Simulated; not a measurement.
# HfPt3: one candidate structure

Aim: relax HfPt3 from this start, Na3As type (P6_3/mmc, No. 194), and see where it ends.


Computed with an electronic-structure code (DFT PBE, scalar-relativistic, plane waves, PAW, unless a step's input says otherwise).

### Step 1. The system as given

Symmetry: P6_3/mmc, No. 194, hexagonal system. The conventional cell has a = 4.502 Å, b = 4.502 Å, c = 7.866 Å, α = 90.00°, β = 90.00°, γ = 120.00°. Hf (site symmetry -6m2) has 11 Pt at 2.60 to 2.91 Å as nearest neighbours. Pt (site symmetry -6m2) has 3 Hf at 2.60 Å and 6 Pt at 2.91 Å as nearest neighbours. Pt (site symmetry 3m) is surrounded by 4 Hf at 2.62 to 2.91 Å and 7 Pt at 2.62 to 2.91 Å.

Structure file:

```
CELL_PARAMETERS angstrom
4.50233 0.00000 0.00000
-2.25117 3.89913 0.00000
0.00000 0.00000 7.86569
ATOMIC_POSITIONS crystal
Hf 0.33333 0.66667 0.25000
Hf 0.66667 0.33333 0.75000
Pt 0.00000 0.00000 0.25000
Pt 0.00000 0.00000 0.75000
Pt 0.33333 0.66667 0.58330
Pt 0.66667 0.33333 0.08330
Pt 0.33333 0.66667 0.91670
Pt 0.66667 0.33333 0.41670
```

### Step 2. Probe: one point at the start

The input, input.yaml:

```yaml
crystal:
  lattice:
    - [4.5023331557, 0.0, 0.0]
    - [-2.2511665779, 3.8991348892, 0.0]
    - [0.0, 0.0, 7.8656871952]
  atoms:
    - { symbol: Hf, position: [0.3333333333, 0.6666666667, 0.25] }
    - { symbol: Hf, position: [0.6666666667, 0.3333333333, 0.75] }
    - { symbol: Pt, position: [0.0, 0.0, 0.25] }
    - { symbol: Pt, position: [0.0, 0.0, 0.75] }
    - { symbol: Pt, position: [0.3333333333, 0.6666666667, 0.5833] }
    - { symbol: Pt, position: [0.6666666667, 0.3333333333, 0.0833] }
    - { symbol: Pt, position: [0.3333333333, 0.6666666667, 0.9167] }
    - { symbol: Pt, position: [0.6666666667, 0.3333333333, 0.4167] }
basis:
  ecutwfc: 420
kpoints:
  mp_grid: { grid: [6, 6, 2] }
hamiltonian:
  xc: pbe
scf:
  occupations: { method: gaussian, width: 0.1 }
  lower_state_search: "off"
output:
  forces: true
  stress: true
  eigenvalues: true
```

Command:

```bash
$ dft run input.yaml --threads 1 --pin off --max-ram 2560MiB --backend cpu --events-out ev --progress --plain --runs-dir out
```

What it wrote (excerpt; [...] marks lines left out):

```text
[...]
SCF converged after 7 iterations
Free energy (F): -106585.379800 eV
[...]
E sigma→0 (E₀):  -106585.370714 eV
Entropy (-TS):   -0.018172 eV (-2.271 meV/atom)
Fermi energy:    21.091924 eV
[...]
--- Forces (eV/Å), atoms counted from 1 ---
  atom   1  Hf     0.00000000    -0.00000000    -0.00000000
  atom   2  Hf    -0.00000000     0.00000000     0.00000000
  atom   3  Pt    -0.00000000     0.00000000     0.00000000
  atom   4  Pt     0.00000000    -0.00000000    -0.00000000
  atom   5  Pt     0.00000000    -0.00000000    -0.87232255
  atom   6  Pt     0.00000000     0.00000000    -0.87232255
  atom   7  Pt     0.00000000    -0.00000000     0.87232255
  atom   8  Pt    -0.00000000     0.00000000     0.87232255
[...]
--- Stress (GPa, compression-positive) ---
        4.181070       0.000000      -0.000000
       -0.000000       4.181070      -0.000000
       -0.000000      -0.000000      23.050117
  P = ⅓ Tr σ = 10.4708 GPa (104.708 kbar)
--- Band table (eV; the first three rows and the last of 14) ---
[...]
```

Run time: 15 s. Hardware: 1 thread of Intel Xeon Platinum 8259CL at 2.50GHz (Skylake/Cascade Lake), shared host; peak memory 0.54 GiB.

From the probe: pressure 10.5 GPa, largest force 0.87 eV/Å, gap on this mesh none (metal). With stress or forces this large, a rough relaxation on a coarse mesh goes ahead of the careful one.

(Part 1 of 3 ends here.)
